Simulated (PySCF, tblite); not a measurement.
**C2H11GeNSi: geometry, infrared bands and NMR shifts**

Wanted: the infrared bands and NMR shifts of C2H11GeNSi (`C[CH2][GeH2][NH][SiH3]`), by calculation.

The runs use tblite 0.8.0 and PySCF 2.14.0, with density-fitted response routines of our own; the level of theory stands in each step. All values are computed, except where a source is named. Atoms count from 0, in the outputs and in this text.

### Step 1. The starting structure

16 atoms, charge 0, multiplicity 1; geometry from: force field or distance geometry start.

Bonds of the start (Å): C0–C1 1.51, C1–Ge2 1.96, Ge2–N3 1.85, N3–Si4 1.78, C0–H5 1.10, C0–H6 1.12, C0–H7 1.11, C1–H8 1.09, C1–H9 1.13, Ge2–H10 1.55, Ge2–H11 1.57, N3–H12 1.02, Si4–H13 1.48, Si4–H14 1.46, Si4–H15 1.48.

### Step 2. Relaxing the molecule with GFN2-xTB

What the job is given:

```
{"job": {"kind": "relax", "xc": "GFN2-xTB", "basis": "xTB"}, "charge": 0, "multiplicity": 1}
C     -2.569000    -0.165600    -0.394100
C     -1.441900     0.288400     0.503100
Ge     0.128400    -0.828500     0.170800
N      1.393900     0.077700    -0.831400
Si     2.706400     0.775700     0.141700
H     -2.231500    -0.187200    -1.443200
H     -3.372200     0.610200    -0.267400
H     -2.918900    -1.168400    -0.077400
H     -1.244500     1.341900     0.286300
H     -1.804200     0.144400     1.558400
H      0.658100    -1.381200     1.512900
H     -0.401900    -2.042900    -0.663800
H      1.704000    -0.529600    -1.590800
H      3.800800    -0.184800     0.419000
H      2.256300     1.437800     1.366700
H      3.328700     1.821100    -0.702000
```

On the command line:

```sh
$ OMP_NUM_THREADS=1 python probes_run.py task.json out
```

One launch serves the whole session: the jobs run in the order shown.

The log of the run:

```text
step      E/eV     max force
  0    -448.15341    1.156
  1    -448.24679    0.793
  2    -448.32292    0.709
  3    -448.36434    0.681
  4    -448.41407    0.360
  5    -448.43371    0.312
  6    -448.44890    0.299
  7    -448.45804    0.229
  8    -448.46481    0.171
  9    -448.46935    0.147
 10    -448.47366    0.195
 11    -448.47844    0.251
 12    -448.48411    0.229
 13    -448.48948    0.181
 14    -448.49367    0.162
 15    -448.49699    0.172
 16    -448.50027    0.173
 17    -448.50348    0.153
 18    -448.50597    0.106
 19    -448.50778    0.110
 20    -448.50960    0.146
 21    -448.51187    0.173
 22    -448.51427    0.182
 23    -448.51618    0.122
 24    -448.51736    0.115
 25    -448.51820    0.105
 26    -448.51910    0.093
 27    -448.52035    0.088
 28    -448.52096    0.064
 29    -448.52159    0.053
 30    -448.52196    0.048
 31    -448.52236    0.054
 32    -448.52276    0.062
 33    -448.52308    0.040
 34    -448.52329    0.033
 35    -448.52344    0.030
 36    -448.52356    0.029
 37    -448.52365    0.019
 38    -448.52370    0.019
 39    -448.52375    0.014
 40    -448.52379    0.024
 41    -448.52385    0.023
 42    -448.52393    0.023
 43    -448.52402    0.022
 44    -448.52410    0.026
 45    -448.52418    0.027
 46    -448.52425    0.023
 47    -448.52433    0.023
 48    -448.52443    0.032
 49    -448.52458    0.052
 50    -448.52478    0.058
 51    -448.52501    0.040
 52    -448.52524    0.035
 53    -448.52546    0.085
 54    -448.52563    0.056
 55    -448.52583    0.038
 56    -448.52596    0.026
 57    -448.52603    0.020
 58    -448.52614    0.040
 59    -448.52627    0.042
 60    -448.52641    0.044
 61    -448.52652    0.037
 62    -448.52660    0.026
 63    -448.52668    0.032
 64    -448.52681    0.038
 65    -448.52703    0.045
 66    -448.52733    0.060
 67    -448.52761    0.067
 68    -448.52786    0.038
 69    -448.52810    0.050
 70    -448.52842    0.052
 71    -448.52894    0.058
 72    -448.53046    0.063
 73    -448.53124    0.074
 74    -448.53199    0.080
 75    -448.53262    0.050
 76    -448.53324    0.057
 77    -448.53402    0.052
 78    -448.53472    0.068
 79    -448.53543    0.079
 80    -448.53624    0.084
 81    -448.53674    0.084
 82    -448.53764    0.069
 83    -448.53880    0.056
 84    -448.53963    0.054
 85    -448.54022    0.096
 86    -448.54092    0.072
 87    -448.54212    0.073
 88    -448.54364    0.081
 89    -448.54447    0.113
 90    -448.54588    0.081
 91    -448.54710    0.074
 92    -448.54977    0.079
 93    -448.55166    0.087
 94    -448.55403    0.096
 95    -448.55558    0.142
 96    -448.55726    0.149
 97    -448.55883    0.129
 98    -448.56255    0.115
 99    -448.56500    0.114
100    -448.56909    0.115
101    -448.57218    0.120
102    -448.57420    0.138
103    -448.57458    0.106
104    -448.57615    0.083
105    -448.57680    0.101
106    -448.57799    0.077
107    -448.58015    0.093
108    -448.58148    0.079
109    -448.58267    0.060
110    -448.58334    0.067
111    -448.58397    0.096
112    -448.58493    0.083
113    -448.58604    0.066
114    -448.58718    0.045
115    -448.58761    0.050
116    -448.58839    0.065
117    -448.58917    0.069
118    -448.58989    0.050
119    -448.59064    0.087
120    -448.59129    0.082
121    -448.59219    0.054
122    -448.59318    0.061
123    -448.59367    0.060
124    -448.59454    0.062
125    -448.59511    0.053
126    -448.59562    0.049
127    -448.59615    0.051
128    -448.59661    0.056
129    -448.59685    0.030
130    -448.59697    0.029
131    -448.59711    0.031
132    -448.59731    0.042
133    -448.59759    0.058
134    -448.59793    0.061
135    -448.59825    0.047
136    -448.59849    0.032
137    -448.59865    0.029
138    -448.59877    0.031
139    -448.59887    0.031
140    -448.59900    0.025
141    -448.59925    0.032
142    -448.59937    0.026
143    -448.59948    0.028
144    -448.59955    0.028
145    -448.59964    0.024
146    -448.59974    0.022
147    -448.59981    0.017
148    -448.59986    0.018
149    -448.59990    0.021
150    -448.59996    0.021
151    -448.60009    0.034
152    -448.60034    0.050
153    -448.60070    0.052
154    -448.60103    0.039
155    -448.60127    0.034
156    -448.60146    0.034
157    -448.60166    0.037
158    -448.60194    0.050
159    -448.60230    0.052
160    -448.60268    0.064
161    -448.60304    0.051
162    -448.60328    0.033
163    -448.60344    0.023
164    -448.60354    0.026
165    -448.60363    0.024
166    -448.60368    0.015
167    -448.60372    0.011
168    -448.60374    0.011
169    -448.60376    0.010
170    -448.60378    0.008
```

Relaxation path: (not every step is listed)

| step | energy from step 0 (eV) | largest force (eV/Å) |
| --- | --- | --- |
| 0 | 0.0000 | 1.1555 |
| 1 | -0.0934 | 0.7926 |
| 2 | -0.1695 | 0.7094 |
| 3 | -0.2109 | 0.6805 |
| 4 | -0.2607 | 0.3598 |
| 5 | -0.2803 | 0.3123 |
| 6 | -0.2955 | 0.2990 |
| 7 | -0.3046 | 0.2287 |
| 8 | -0.3114 | 0.1710 |
| 23 | -0.3628 | 0.1222 |
| 38 | -0.3703 | 0.0190 |
| 53 | -0.3721 | 0.0854 |
| 68 | -0.3744 | 0.0385 |
| 83 | -0.3854 | 0.0561 |
| 98 | -0.4091 | 0.1146 |
| 113 | -0.4326 | 0.0659 |
| 128 | -0.4432 | 0.0561 |
| 143 | -0.4461 | 0.0275 |
| 158 | -0.4485 | 0.0501 |
| 165 | -0.4502 | 0.0238 |
| 166 | -0.4503 | 0.0150 |
| 167 | -0.4503 | 0.0108 |
| 168 | -0.4503 | 0.0106 |
| 169 | -0.4504 | 0.0100 |
| 170 | -0.4504 | 0.0078 |

Close pairs (by a distance rule), those that changed most:

| bond | before (Å) | after (Å) | change (Å) |
| --- | --- | --- | --- |
| Ge2–H11 | 1.566 | 1.511 | -0.055 |
| N3–Si4 | 1.777 | 1.729 | -0.048 |
| Ge2–H10 | 1.545 | 1.507 | -0.038 |
| C0–H6 | 1.124 | 1.089 | -0.035 |
| C1–H9 | 1.125 | 1.091 | -0.034 |
| C1–Ge2 | 1.955 | 1.988 | +0.032 |
| Ge2–N3 | 1.851 | 1.825 | -0.026 |
| Si4–H13 | 1.482 | 1.462 | -0.021 |

The next job starts from the end point, and lists it.

### Step 3. Harmonic vibrations with GFN2-xTB

What the job is given:

```
{"job": {"kind": "ir", "xc": "GFN2-xTB", "basis": "xTB"}, "charge": 0, "multiplicity": 1}
C     -2.067726     0.399441    -0.354582
C     -1.356628    -0.196733     0.852307
Ge     0.180067    -1.348290     0.339144
N      1.407584    -0.458820    -0.677621
Si     2.230767     0.990723    -0.218388
H     -1.374277     0.994915    -0.947103
H     -2.892300     1.041150    -0.046745
H     -2.467498    -0.389435    -0.990718
H     -0.983299     0.603235     1.494984
H     -2.060564    -0.779874     1.447429
H      0.924945    -1.839941     1.553757
H     -0.226524    -2.535261    -0.502386
H      1.296022    -0.583231    -1.671377
H      2.708756     0.776894     1.146119
H      1.361906     2.180521    -0.244433
H      3.311171     1.153650    -1.191799
```

The log of the run:

```text
mode    cm-1     km/mol
  1      39.8      0.61
  2      60.2      0.79
  3      84.7      0.16
  4     138.2      0.63
  5     162.3      4.65
  6     210.5      0.26
  7     257.1      6.94
  8     337.6     72.28
  9     432.4     65.72
 10     498.7     13.72
 11     542.9     16.84
 12     573.7     57.78
 13     606.3     33.66
 14     670.5    267.71
 15     683.1     34.76
 16     735.8    312.07
 17     747.0    155.66
 18     806.2    227.06
 19     807.3    247.75
 20     815.8    292.59
 21     914.0    212.34
 22     961.5      2.65
 23    1004.0      8.11
 24    1067.8      7.70
 25    1145.5    167.99
 26    1230.9      6.66
 27    1253.4      2.50
 28    1412.5      1.23
 29    1460.1      1.27
 30    1500.6      1.50
 31    1504.6      2.16
 32    1900.1    317.89
 33    1971.1    524.91
 34    2151.8    367.55
 35    2246.5    257.29
 36    2261.0    358.42
 37    2951.4     44.28
 38    2970.7     28.73
 39    3005.3     50.11
 40    3006.5     53.00
 41    3015.4     26.37
 42    3452.0      1.96
```

The strongest bands and the atoms that carry them (share of the mass-weighted mode):

| cm⁻¹ | km/mol | atoms |
| --- | --- | --- |
| 670 | 267.7 | H11 26 %, H10 15 %, H8 11 % |
| 736 | 312.1 | H11 26 %, H9 18 %, H8 17 %, C1 12 % |
| 816 | 292.6 | H15 35 %, H14 33 %, H13 23 % |
| 1900 | 317.9 | H11 65 %, H10 34 % |
| 1971 | 524.9 | H10 64 %, H11 34 % |
| 2152 | 367.6 | H14 96 % |
| 2246 | 257.3 | H15 88 % |
| 2261 | 358.4 | H13 88 % |

### Step 4. Nuclear shieldings: PBE0/pcSseg-1

Settings changed since step 3:

```diff
@@ -1,2 +1,2 @@
-{"job": {"kind": "ir", "xc": "GFN2-xTB", "basis": "xTB"}, "charge": 0, "multiplicity": 1}
+{"job": {"kind": "nmr", "xc": "PBE0", "basis": "pcSseg-1"}, "charge": 0, "multiplicity": 1}
 C     -2.067726     0.399441    -0.354582
```

Level: GIAO PBE0/pcSseg-1 NMR shielding, non-relativistic, gas phase.

The log of the run:

```text
coarse grid: 56504 points
cycle   1  E = -2503.2024301567  dE = -5.247e-01  |g| = 9.768e-01  |ddm| = 3.526e+00
cycle   2  E = -2503.1224852517  dE =  7.994e-02  |g| = 1.115e+00  |ddm| = 1.219e+00
cycle   3  E = -2503.2940893571  dE = -1.716e-01  |g| = 1.606e-01  |ddm| = 8.425e-01
cycle   4  E = -2503.2990174714  dE = -4.928e-03  |g| = 6.358e-02  |ddm| = 1.679e-01
cycle   5  E = -2503.2997072812  dE = -6.898e-04  |g| = 8.563e-03  |ddm| = 5.415e-02
cycle   6  E = -2503.2997242475  dE = -1.697e-05  |g| = 2.565e-03  |ddm| = 9.955e-03
cycle   7  E = -2503.2997256490  dE = -1.401e-06  |g| = 6.157e-04  |ddm| = 2.491e-03
final grid: 117464 points
cycle   8  E = -2503.2997818342  dE = -3.098e-08  |g| = 7.075e-04  |ddm| = 2.064e-03
cycle   9  E = -2503.2997817583  dE =  7.584e-08  |g| = 9.201e-04  |ddm| = 1.443e-03
cycle  10  E = -2503.2997819524  dE = -1.941e-07  |g| = 8.574e-05  |ddm| = 8.011e-04
cycle  11  E = -2503.2997819540  dE = -1.575e-09  |g| = 2.159e-05  |ddm| = 9.191e-05
cycle  12  E = -2503.2997819541  dE = -9.004e-11  |g| = 2.573e-06  |ddm| = 1.884e-05
converged SCF energy = -2503.2997819541

GIAO shielding tensors (ppm)
atom      isotropic    diamagn.    paramagn.     s11        s22        s33       span
  0 C      176.142     247.673     -71.531    166.919    174.095    187.413     20.493
  1 C      174.228     251.804     -77.576    165.072    176.003    181.610     16.537
  2 Ge    1388.925    2755.998   -1367.072   1234.353   1409.842   1522.580    288.227
  3 N      277.662     326.828     -49.166    256.361    274.123    302.502     46.141
  4 Si     403.990     880.135    -476.145    359.808    378.246    473.916    114.108
  5 H       30.402      32.034      -1.632     24.937     30.623     35.646     10.709
  6 H       30.246      28.747       1.498     25.118     27.291     38.327     13.209
  7 H       30.751      30.315       0.436     26.012     28.889     37.351     11.338
  8 H       30.508      32.689      -2.182     26.253     28.909     36.361     10.108
  9 H       30.925      30.711       0.214     25.544     28.944     38.287     12.742
 10 H       26.989      29.722      -2.733     20.034     22.357     38.577     18.543
 11 H       27.152      29.621      -2.469     20.470     22.492     38.495     18.025
 12 H       32.317      33.883      -1.566     22.516     28.969     45.465     22.949
 13 H       27.096      29.890      -2.795     23.699     25.350     32.239      8.540
 14 H       26.812      30.370      -3.558     22.329     25.842     32.266      9.937
 15 H       26.830      28.740      -1.910     22.946     24.637     32.907      9.962
```

Run time: 98 s. Hardware: 1 thread of Intel Xeon at 2.50GHz, shared host; peak memory 0.73 GiB.

The references, computed at this level on geometries of the same kind, shield at (ppm): 1H TMS 31.72, 13C TMS 186.9, 29Si TMS 349.2, 15N NH3 267.7, 73Ge GeMe4 1331. Their shielding less the atom's gives the shift. The references are single molecules in the gas phase, so shifts against H2O, NH3, PH3, H3PO4 or CFCl3 are not on the usual liquid scales and can be off by tens of ppm. Atoms listed in one row are averaged.

| atoms | environment | σ (ppm) | δ (ppm) |
| --- | --- | --- | --- |
| C1 | sp3 CH2 bonded to Ge | 174.2 | 12.7 |
| C0 | methyl carbon | 176.1 | 10.8 |
| H13, H14, H15 | hydrogen on a silicon bonded to N | 26.91 | 4.80 |
| H10, H11 | hydrogen on a germanium bonded to C, N | 27.07 | 4.65 |
| H5, H6, H7 | hydrogen on a methyl carbon | 30.47 | 1.25 |
| H8, H9 | hydrogen on an sp3 CH2 bonded to Ge | 30.72 | 1.00 |
| H12 | hydrogen on a nitrogen bonded to Ge, Si | 32.32 | -0.60 |
| Ge2 | germanium bonded to C, N, 2 H | 1389 | -58 |
| N3 | nitrogen bonded to Ge, Si, H | 277.7 | -9.9 |
| Si4 | silicon bonded to N, 3 H | 404.0 | -54.8 |

Charges from the same density, by scheme (e):

| atoms | Mulliken | IAO | Hirshfeld | ESP fit |
| --- | --- | --- | --- | --- |
| C0 | -0.27 | -0.41 | -0.12 | -0.13 |
| C1 | -0.53 | -0.51 | -0.15 | -0.03 |
| Ge2 | 0.60 | 0.75 | 0.38 | 0.33 |
| N3 | -0.88 | -0.90 | -0.34 | -0.71 |
| Si4 | 0.62 | 0.74 | 0.34 | 0.50 |

Mayer bond orders: C0–C1 1.03, C1–Ge2 0.93, Ge2–N3 0.85, N3–Si4 0.99.

Orbitals, density, ELF and potential are computed afterwards from the orbital file.

Frontier orbitals at PBE0/pcSseg-1, with the share of their density that lies nearest to each atom:

| orbital | energy (eV) | lies on |
| --- | --- | --- |
| HOMO | -7.00 | N3 53 %; C1 11 %; H14 9 % |
| LUMO | 0.35 | H12, H13, H15 about 13 % each; H14 12 %; Si4 11 % |

ELF in a plane through or near 4 of the atoms.

Ten even steps from '0' (0.00) to '9' (1.00):
```
0000000000000000000000000000
0000000000000000000000000000
0000000000000000000000000000
0000000000000000000000000000
0000000001310000100000000000
0000121014740029931453000000
0002897324630069974786100000
0008999942310069974763100000
0018999921443004723751000000
0007999725876200257861000000
0001664258548422112430000000
0000000158657212310000000000
0000000168872341310000000000
0000000035421124720000000000
0000000000002468830000000000
0000000000001257730000000000
0000000000000023310000000000
0000000000000000000000000000
0000000000000000000000000000
0000000000000000000000000000
```
The map spans 12.3 Å across and 9.9 Å up, centred on the molecule. Atoms in the plane (x, y in Å): C0 (1.9, 0.9), N3 (-1.4, -0.5), H5 (1.1, 1.5), H15 (-3.6, 0.8).

On the surface of density 0.002 e/bohr³ the electrostatic potential runs from -0.87 V near N3 to 1.40 V near H12.

### Step 5. Results

| quantity | value |
| --- | --- |
| strongest single infrared mode (GFN2-xTB) | 1971 cm⁻¹, 525 km/mol |
| zero-point energy (GFN2-xTB) | 73.8 kcal/mol |
| 13C shifts against TMS (PBE0/pcSseg-1) | 12.7, 10.8 ppm |
| 1H shifts against TMS (PBE0/pcSseg-1, means over atoms taken as alike) | 4.80, 4.65, 1.25, 1.00, -0.60 ppm |
| 73Ge shifts against GeMe4 (PBE0/pcSseg-1) | -58 ppm |
| 15N shifts against NH3 (PBE0/pcSseg-1) | -9.9 ppm |
| 29Si shifts against TMS (PBE0/pcSseg-1) | -54.8 ppm |
| surface potential, least and greatest | -0.87 V and 1.40 V |

**Reading.** Relaxing lowered the energy by 0.450 eV in 170 steps; the close pair that moved most is Ge2–H11, from 1.566 to 1.511 Å. No mode is imaginary among the 42: a minimum at this level. The strongest single mode, at 1971 cm⁻¹, moves mainly H10 and H11. Unscaled tight-binding wavenumbers are off by several per cent, some by more. Its intensities can rank the bands wrongly. At PBE0/pcSseg-1: Shielding is most anisotropic at Ge2 (span 288 ppm, paramagnetic term -1367 ppm). Spin-orbit coupling is left out, which matters for shieldings and couplings at and beside the heavy atoms.
